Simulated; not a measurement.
# Reference phase of Pt, 1 atom

Aim: the perfect cell at several levels of theory (PBEsol, r²SCAN, HSE06 and PBE), as the reference that defects and stacks are counted from.

Program: an electronic-structure code, PAW, plane waves. These are calculated values, not measurements.

## (1) Starting point

1 atoms (1 Pt); a = 2.772 Å, b = 2.772 Å, c = 2.772 Å, α = 60.00°, β = 60.00°, γ = 60.00°.

The runs, in order: (2) PBEsol single point at a 11×11×11 mesh, on 2 threads; (3) r²SCAN single point at a 11×11×11 mesh, on 2 threads; (4) HSE06 single point at a 11×11×11 mesh, on 2 threads; (5) PBE single point at a 11×11×11 mesh, on 2 threads.

As a file:

```
CELL_PARAMETERS angstrom
0.00000 1.96000 1.96000
1.96000 0.00000 1.96000
1.96000 1.96000 0.00000
ATOMIC_POSITIONS crystal
Pt 0.00000 0.00000 0.00000
```

## (2) PBEsol single point

in.yaml reads:

```yaml
crystal:
  lattice:
    - [0.000000, 1.960000, 1.960000]
    - [1.960000, 0.000000, 1.960000]
    - [1.960000, 1.960000, 0.000000]
  atoms:
    - { symbol: Pt, position: [0.000000, 0.000000, 0.000000] }
kpoints:
  mp_grid: { grid: [11, 11, 11] }
hamiltonian:
  xc: pbesol
scf:
  occupations: { method: fermi_dirac, width: 0.1 }
output:
  forces: true
  eigenvalues: true
  stress: true
  populations: true
```

Launch:

```sh
> dft run in.yaml --threads 2 --pin off --max-ram 4750MiB --runs-dir r --events-out ev --progress --plain
```

Standard output (excerpt; [...] marks lines left out):

```text
Pseudopotentials: kind: paw
Functional definition: PBEsol
[...]
Crystal: 1 atoms, lattice volume = 15.059 Å³
Basis set: ecut = 420 eV, 283 PW (Γ), exchange–correlation on 40×40×40 points (8 copies of the dense FFT grid, shifted against one another)
Bands: 13, of which v1, the nominal top of the filled ones, is band 9 counted from 1 (8 counted from 0)
Symmetry: 48 space group operations
Space group: Fm-3m (ITA 225), of the structure as read, at distance tolerance 2.5e-5 Å
k-points: 56 of 1331
[...]
SCF iter   1: F=—  HF=-12383.860061 eV  |F-HF|=—  |Δ(HF+E_count)|=         —  Δρ=7.25e-3  dr2=6.25e-3  ethr=1.77e-3  ⟨swp⟩=5.0  Hψ=4016  notcnv=0
[...]
SCF iter   6: F=-12383.858095 eV  HF=-12383.858095 eV  |F-HF|=7.28e-12  |Δ(HF+E_count)|=   1.35e-9  Δρ=5.12e-7  dr2=6.41e-12  ethr=3.27e-11  ⟨swp⟩=1.9  Hψ=2144  notcnv=0
[...]
SCF converged after 6 iterations
Free energy (F): -12383.858095 eV
[...]
E sigma→0 (E₀):  -12383.830750 eV
Entropy (-TS):   -0.054690 eV (-54.690 meV/atom)
Fermi energy:    23.249588 eV
[...]
--- Forces (eV/Å), atoms counted from 1 ---
  atom   1  Pt    -0.00000000    -0.00000000     0.00000000
[...]
--- Stress (GPa, compression-positive) ---
       -0.317783       0.000000      -0.000000
        0.000000      -0.317783      -0.000000
       -0.000000       0.000000      -0.317783
  P = ⅓ Tr σ = -0.3178 GPa (-3.178 kbar)
--- Band table (eV; the first three rows and the last of 56) ---
  k-point 0: bands = ["-75.3021", "-29.2487", "-29.2487", "-29.2487", "12.9516", "19.4411", "19.4411", "19.4411", "21.6293", "21.6293", "37.8313", "42.7731", "42.7731"]
[...]
--- Löwdin populations: 1 site ---
  site symbol       q [e]
     0     Pt     17.8458
  spilling = 0.008566 (of n_electrons = 18.000000)
```

Run time: 1.6 s. Hardware: 2 threads, shared host; peak memory 0.29 GiB.

Some levels are filled in part, so no gap can be read from this run.

## (3) r²SCAN single point

Edit in.yaml of step 2 so:

```diff
@@ -10,3 +10,3 @@
 hamiltonian:
-  xc: pbesol
+  xc: r2scan
 scf:
@@ -16,3 +16,2 @@
   eigenvalues: true
-  stress: true
   populations: true
```

Launch:

```sh
> dft run in.yaml --threads 2 --pin off --max-ram 4750MiB --runs-dir r --events-out ev --progress --plain
```

Standard output (excerpt; [...] marks lines left out):

```text
[... 1 set-up line as earlier in the session ...]
Functional definition: r2SCAN
[...]
Crystal: 1 atoms, lattice volume = 15.059 Å³
Basis set: ecut = 500 eV, 387 PW (Γ), exchange–correlation on 96×96×96 points (64 copies of the dense FFT grid, shifted against one another)
Bands: 13, of which v1, the nominal top of the filled ones, is band 9 counted from 1 (8 counted from 0)
[... 2 set-up lines as earlier in the session ...]
k-points: 56 of 1331
[...]
SCF iter   1: F=—  HF=-12536.813716 eV  |F-HF|=—  |Δ(HF+E_count)|=         —  Δρ=1.27e-2  dr2=1.77e-2  dr2_τ=1.17e-2  ethr=1.77e-3  ⟨swp⟩=5.0  Hψ=3968  notcnv=0
[...]
SCF iter   6: F=-12536.819913 eV  HF=-12536.819913 eV  |F-HF|=1.03e-8  |Δ(HF+E_count)|=   8.21e-8  Δρ=1.61e-5  dr2=1.88e-8  dr2_τ=1.76e-9  ethr=3.52e-10  ⟨swp⟩=2.7  Hψ=2502  notcnv=0
[...]
SCF converged after 6 iterations
Free energy (F): -12536.819913 eV
[...]
E sigma→0 (E₀):  -12536.793400 eV
Entropy (-TS):   -0.053025 eV (-53.025 meV/atom)
Fermi energy:    23.139647 eV
[...]
--- Forces (eV/Å), atoms counted from 1 ---
  atom   1  Pt    -0.00000000    -0.00000000    -0.00000000
[...]
--- Band table (eV; the first three rows and the last of 56) ---
  k-point 0: bands = ["-77.4056", "-30.7758", "-30.7758", "-30.7758", "12.6816", "19.2355", "19.2355", "19.2355", "21.4055", "21.4055", "38.5186", "43.6902", "43.6902"]
[...]
--- Löwdin populations: 1 site ---
  site symbol       q [e]
     0     Pt     17.8593
  spilling = 0.007818 (of n_electrons = 18.000000)
```

Run time: 2.4 s. Hardware: 2 threads, shared host; peak memory 0.35 GiB.

Some levels are filled in part, so no gap can be read from this run.

## (4) Single point with HSE06

Edit in.yaml of step 3 so:

```diff
@@ -10,3 +10,3 @@
 hamiltonian:
-  xc: r2scan
+  xc: hse06
 scf:
```

Launch:

```sh
> dft run in.yaml --threads 2 --pin off --max-ram 4750MiB --runs-dir r --events-out ev --progress --plain
```

Standard output (excerpt; [...] marks lines left out):

```text
[... 1 set-up line as earlier in the session ...]
Functional definition: HSE06
[...]
Crystal: 1 atoms, lattice volume = 15.059 Å³
Basis set: ecut = 420 eV, 283 PW (Γ), exchange–correlation on 40×40×40 points (8 copies of the dense FFT grid, shifted against one another)
Bands: 13, of which v1, the nominal top of the filled ones, is band 9 counted from 1 (8 counted from 0)
[... 2 set-up lines as earlier in the session ...]
k-points: 56 of 1331
[...]
SCF iter   1: F=—  HF=-12523.038085 eV  |F-HF|=—  |Δ(HF+E_count)|=         —  Δρ=6.91e-3  dr2=5.20e-3  ethr=1.77e-3  ⟨swp⟩=6.8  Hψ=3074  notcnv=0
[...]
Frozen-core exchange: fock
[...]
SCF 2 stopped early in 6 iterations: F = -12525.152967 eV  dr2 = 2.89e-6
hybrid outer 1: dexx = +6.292e-3 eV, tail = 2.10e-5 eV
[...]
hybrid SCF converged: 2 outer / 8 inner (+6 warm-up), last move |dexx| = 2.30e-7 eV, tail = 1.86e-7 eV
Stability not checked: this state was not tested for a lower state beside it, because the functional holds exact exchange (a hybrid, or Hartree-Fock), whose exchange loop this test does not read (fock_operator; see scf.lower_state_search)
Free energy (F): -12525.152949 eV
[...]
E sigma→0 (E₀):  -12525.130712 eV
Entropy (-TS):   -0.044475 eV (-44.475 meV/atom)
Fermi energy:    22.799185 eV
[...]
--- Forces (eV/Å), atoms counted from 1 ---
  atom   1  Pt     0.00000000    -0.00000000     0.00000000
[...]
--- Band table (eV; the first three rows and the last of 56) ---
  k-point 0: bands = ["-79.8670", "-32.4988", "-32.4988", "-32.4988", "11.8569", "18.4422", "18.4422", "18.4422", "20.5927", "20.5927", "38.6724", "43.8524", "43.8524"]
[...]
--- Löwdin populations: 1 site ---
  site symbol       q [e]
     0     Pt     17.8585
  spilling = 0.007858 (of n_electrons = 18.000000)
```

Run time: 29 s. Hardware: 2 threads, shared host; peak memory 1.8 GiB.

Filled bands differ in number between k points, as in a metal.

Levels at the Fermi energy are partly filled, so no gap is read here.

## (5) Single point with PBE

Edit in.yaml of step 4 so:

```diff
@@ -10,3 +10,3 @@
 hamiltonian:
-  xc: hse06
+  xc: pbe
 scf:
```

Launch:

```sh
> dft run in.yaml --threads 2 --pin off --max-ram 4750MiB --runs-dir r --events-out ev --progress --plain
```

Standard output (excerpt; [...] marks lines left out):

```text
[... 1 set-up line as earlier in the session ...]
Functional definition: PBE
[...]
Crystal: 1 atoms, lattice volume = 15.059 Å³
Basis set: ecut = 420 eV, 283 PW (Γ), exchange–correlation on 40×40×40 points (8 copies of the dense FFT grid, shifted against one another)
Bands: 13, of which v1, the nominal top of the filled ones, is band 9 counted from 1 (8 counted from 0)
[... 2 set-up lines as earlier in the session ...]
k-points: 56 of 1331
[...]
SCF iter   1: F=—  HF=-12523.033711 eV  |F-HF|=—  |Δ(HF+E_count)|=         —  Δρ=3.36e-3  dr2=3.42e-4  ethr=1.77e-3  ⟨swp⟩=5.0  Hψ=3959  notcnv=0
[...]
SCF iter   6: F=-12523.034312 eV  HF=-12523.034312 eV  |F-HF|=4.26e-10  |Δ(HF+E_count)|=   1.03e-8  Δρ=5.11e-6  dr2=2.06e-9  ethr=1.28e-10  ⟨swp⟩=2.0  Hψ=2251  notcnv=0
[...]
SCF converged after 6 iterations
Free energy (F): -12523.034312 eV
[...]
E sigma→0 (E₀):  -12523.006905 eV
Entropy (-TS):   -0.054814 eV (-54.814 meV/atom)
Fermi energy:    23.421994 eV
[...]
--- Forces (eV/Å), atoms counted from 1 ---
  atom   1  Pt    -0.00000000     0.00000000     0.00000000
[...]
--- Band table (eV; the first three rows and the last of 56) ---
  k-point 0: bands = ["-75.0772", "-29.0700", "-29.0700", "-29.0700", "13.2000", "19.6310", "19.6310", "19.6310", "21.7967", "21.7967", "38.0626", "43.0118", "43.0118"]
[...]
--- Löwdin populations: 1 site ---
  site symbol       q [e]
     0     Pt     17.8498
  spilling = 0.008344 (of n_electrons = 18.000000)
```

Wall time 1.7 s (2 threads, shared host); peak memory 0.29 GiB.

Levels at the Fermi energy are partly filled, so no gap is read here.

## (6) Outcome

| level | time | energy (eV/atom) | pressure (GPa) |
| --- | --- | --- | --- |
| PBEsol | 1.6 s (2 CPU threads) | -12383.8307 | -0.32 |
| r²SCAN | 2.4 s (2 CPU threads) | -12536.7934 | - |
| HSE06 | 29 s (2 CPU threads) | -12525.1307 | - |
| PBE | 1.7 s (2 CPU threads) | -12523.0069 | - |

No level run gives a gap: levels at the Fermi energy are partly filled.
